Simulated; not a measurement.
# BH6NSiTe: rigid scan of one bond length

How does the energy of BH6NSiTe change as one bond is stretched? Aim: a rigid scan of one bond length, for BH6NSiTe, run from a script. SMILES: B[Te][SiH2]N.

All numbers are computed with an electronic-structure code through its Python package. Level of theory: B3LYP/def2-SVP.

## 1. Starting point

Bond lengths: B1–Te2 2.182 Å, Te2–Si3 2.457 Å, Si3–N4 1.858 Å, B1–H5 1.206 Å, B1–H6 1.220 Å, Si3–H7 1.488 Å, Si3–H8 1.485 Å, N4–H9 1.116 Å, N4–H10 1.037 Å. Angles: B1–Te2–Si3 88.4°, Te2–B1–H5 121.5°, Te2–B1–H6 121.0°, H5–B1–H6 117.3°, Te2–Si3–N4 112.1°, Te2–Si3–H7 111.3°, Te2–Si3–H8 112.3°, N4–Si3–H7 106.3°, N4–Si3–H8 105.7°, H7–Si3–H8 108.8°, Si3–N4–H9 103.2°, Si3–N4–H10 103.7°, H9–N4–H10 103.2°.

The script holds or builds the structure itself.

## 2. The code

run_scan.py reads:

```python
# -*- coding: utf-8 -*-
"""Stretching a bond of BH6NSiTe, the rest held rigid."""

import logging
import sys

import dft as az
import numpy as np

logging.basicConfig(stream=sys.stdout, format="[%(levelname)s] %(message)s")
log = logging.getLogger("dft_job")
log.setLevel(logging.INFO)

BASIS_SET = "def2-SVP"
FUNCTIONAL = "b3lyp"


def main():
    geometry_ang = [
        ("B", (-1.4431, 1.0295, -1.0906)),
        ("Te", (-1.9014, -0.5989, 0.2874)),
        ("Si", (0.4846, -1.1866, 0.2778)),
        ("N", (1.5359, 0.1507, 1.0261)),
        ("H", (-1.4948, 0.878, -2.2857)),
        ("H", (-1.1863, 2.1489, -0.6786)),
        ("H", (0.7423, -2.4169, 1.0749)),
        ("H", (1.0095, -1.3872, -1.0969)),
        ("H", (1.0479, 0.337, 2.0119)),
        ("H", (1.2886, 0.9942, 0.4767)),
    ]
    system = az.Crystal.molecule()
    for symbol, xyz in geometry_ang:
        system = system.atom(symbol, xyz)

    symbols = [site.symbol for site in system.cartesian_sites]
    start = np.array([site.position_ang for site in system.cartesian_sites])
    axis = (start[1] - start[2]) / np.linalg.norm(start[1] - start[2])
    moving = [0, 1, 4, 5]
    lengths, energies = [2.162, 2.261, 2.359, 2.457, 2.556, 2.654, 2.752, 2.9], []
    for length in lengths:
        xyz = start.copy()
        xyz[moving] += (length - np.linalg.norm(start[1] - start[2])) * axis
        point = az.Crystal.molecule()
        for symbol, place in zip(symbols, xyz):
            point = point.atom(symbol, place.tolist())
        calc = (
            point.calculation()
            .basis(gaussian=BASIS_SET)
            .functional(FUNCTIONAL)
        )
        data = calc.run().report
        energies.append(data["free_energy_ev"])
        log.info(f"r = {length:6.3f} A  E = {energies[-1]:.5f} eV  <S^2> = {abs(data['mean_field']['state']['spin_squared']):.3f}")

    # quartic fit about the minimum
    fit = np.polynomial.Polynomial.fit(lengths, np.array(energies) - min(energies), 4).convert()
    roots = [r.real for r in fit.deriv().roots() if abs(r.imag) < 1e-9 and fit.deriv(2)(r.real) > 0]
    r_e = min(roots, key=lambda r: abs(r - lengths[int(np.argmin(energies))]))
    log.info(f"minimum of the fit at {r_e:.4f} A, force constant {fit.deriv(2)(r_e):.2f} eV/A^2")


if __name__ == "__main__":
    main()
```

## 3. Running it

On the command line:

```
$ python run_scan.py
```

Output:

```text
[INFO] r =  2.162 A  E = -17432.56184 eV  <S^2> = 0.000
[INFO] r =  2.261 A  E = -17433.14374 eV  <S^2> = 0.000
[INFO] r =  2.359 A  E = -17433.47755 eV  <S^2> = 0.000
[INFO] r =  2.457 A  E = -17433.64071 eV  <S^2> = 0.000
[INFO] r =  2.556 A  E = -17433.68383 eV  <S^2> = 0.000
[INFO] r =  2.654 A  E = -17433.64292 eV  <S^2> = 0.000
[INFO] r =  2.752 A  E = -17433.54544 eV  <S^2> = 0.000
[INFO] r =  2.900 A  E = -17433.33221 eV  <S^2> = 0.000
[INFO] minimum of the fit at 2.5488 A, force constant 8.66 eV/A^2
```

Run time: 22 s. Hardware: 1 thread of AMD EPYC 9R14 (Zen 4), shared host; peak memory 0.29 GiB.

Lines on the test bed's own set-up are left out of the output.

A comment line of the script is reworded here; the code is as run.

## 4. The runs side by side

The 8 runs, in the order started:

```
run  distance (Å)  energy from run 5 (eV)  SCF cycles  CPU time (s)
  1          2.16                  1.1220          19           2.8
  2          2.26                  0.5401          19           2.8
  3          2.36                  0.2063          20           2.8
  4          2.46                  0.0431          19           2.8
  5          2.56                  0.0000          19           2.7
  6          2.65                  0.0409          19           2.7
  7          2.75                  0.1384          19           2.7
  8          2.90                  0.3516          19           2.7
```

## 5. Results

| quantity | value |
| --- | --- |
| bond length at the fit's minimum | 2.5488 Å |
| runs compared | 8 |
| range of energy | 1.122 eV |
| lowest point, distance (Å) | 2.56 |

In words: The lowest point, at 2.56, lies inside the range. The ends stand 1.12 and 0.352 eV above it. The rest of the molecule is held rigid at a force-field or estimated start geometry, and the basis set is modest; single-reference methods fail as a bond breaks. def2 sets replace the cores of elements past krypton by effective core potentials. b3lyp holds the VWN-RPA fit, as in Gaussian; the form of ORCA and Turbomole is b3lyp5. The orbitals are restricted, so S² is zero by construction.
